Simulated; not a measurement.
# CaNiBN: one candidate structure

Where does CaNiBN go from the start given, structure listed in a database for this formula (P4/nmm, No. 129)?

Method: DFT PBE, scalar-relativistic, plane waves, PAW.

## 1. The structure to begin with

It takes space group P4/nmm (No. 129, tetragonal). The conventional cell has a = 3.535 Å, b = 3.535 Å, c = 7.624 Å, α = 90.00°, β = 90.00°, γ = 90.00°. Ca (site symmetry 4mm) is surrounded by 5 N at 2.46 to 2.50 Å. Ni (site symmetry -4m2) has 4 B at 2.12 Å in its first shell of neighbours. B (site symmetry 4mm) has 1 N at 1.39 Å and 4 Ni at 2.12 Å in its first shell of neighbours. Around N (site symmetry 4mm) lie 1 B at 1.39 Å.

As a file:

```
CELL_PARAMETERS angstrom
3.53534 0.00000 0.00000
0.00000 3.53534 0.00000
0.00000 0.00000 7.62418
ATOMIC_POSITIONS crystal
Ca 0.00000 0.50000 0.34124
Ca 0.50000 0.00000 0.65876
Ni 0.00000 0.00000 0.00000
Ni 0.50000 0.50000 0.00000
B 0.00000 0.50000 0.84596
B 0.50000 0.00000 0.15404
N 0.00000 0.50000 0.66344
N 0.50000 0.00000 0.33656
```

(A quick probe on a coarse mesh, which set the mesh and smearing, is not shown.)

## 3. Full relaxation

Input file input.yaml:

```yaml
crystal:
  lattice:
    - [3.535345, 0.0, 0.0]
    - [0.0, 3.535345, 0.0]
    - [0.0, 0.0, 7.624182]
  atoms:
    - { symbol: Ca, position: [0.0, 0.5, 0.341241] }
    - { symbol: Ca, position: [0.5, 0.0, 0.658759] }
    - { symbol: Ni, position: [0.0, 0.0, 0.0] }
    - { symbol: Ni, position: [0.5, 0.5, 0.0] }
    - { symbol: B, position: [0.0, 0.5, 0.845958] }
    - { symbol: B, position: [0.5, 0.0, 0.154042] }
    - { symbol: "N", position: [0.0, 0.5, 0.663438] }
    - { symbol: "N", position: [0.5, 0.0, 0.336562] }
basis:
  ecutwfc: 420
kpoints:
  mp_grid: { grid: [10, 10, 6] }
hamiltonian:
  xc: pbe
scf:
  occupations: { method: gaussian, width: 0.1 }
output:
  forces: true
  stress: true
  eigenvalues: true
relax:
  adjacent_minimum: "off"
  f_tol: 0.01
  max_steps: 80
  cell: { stress_tol: 0.05 }
```

Command:

```console
> dft run input.yaml --threads 1 --pin off --max-ram 2560MiB --backend cpu --events-out ev --progress --plain --runs-dir out
```

Before running it: what results should come out?

As calculated:

Formation energies count from the elements, computed with the same settings in runs not shown here.

| quantity | value |
| --- | --- |
| cell | a = 3.530 Å, b = 3.530 Å, c = 7.635 Å, α = 90.00°, β = 90.00°, γ = 90.00° |
| space group | P4/nmm (No. 129) |
| volume | 11.89 Å³/atom |
| gap on the mesh | none (metal) |
| formation energy from the elements | -0.866 eV/atom |

The space group stayed P4/nmm, and from the first guess the volume went from 11.91 to 11.89 Å³/atom. With -0.87 eV/atom it lies under the elements, which doesn't yet make it stable against other compounds of them. A spin-polarised run here lost its starting moments, which speaks against magnetism, though one start doesn't rule it out.

Wall times with 8 atoms in the input: PBE single point, 30 s; PBE cell relaxation, 2.4 min. They ran on one thread of Arm Neoverse V1. The times give a sense of scale, and aren't a controlled comparison. The hosts were shared, and the program was a development build.
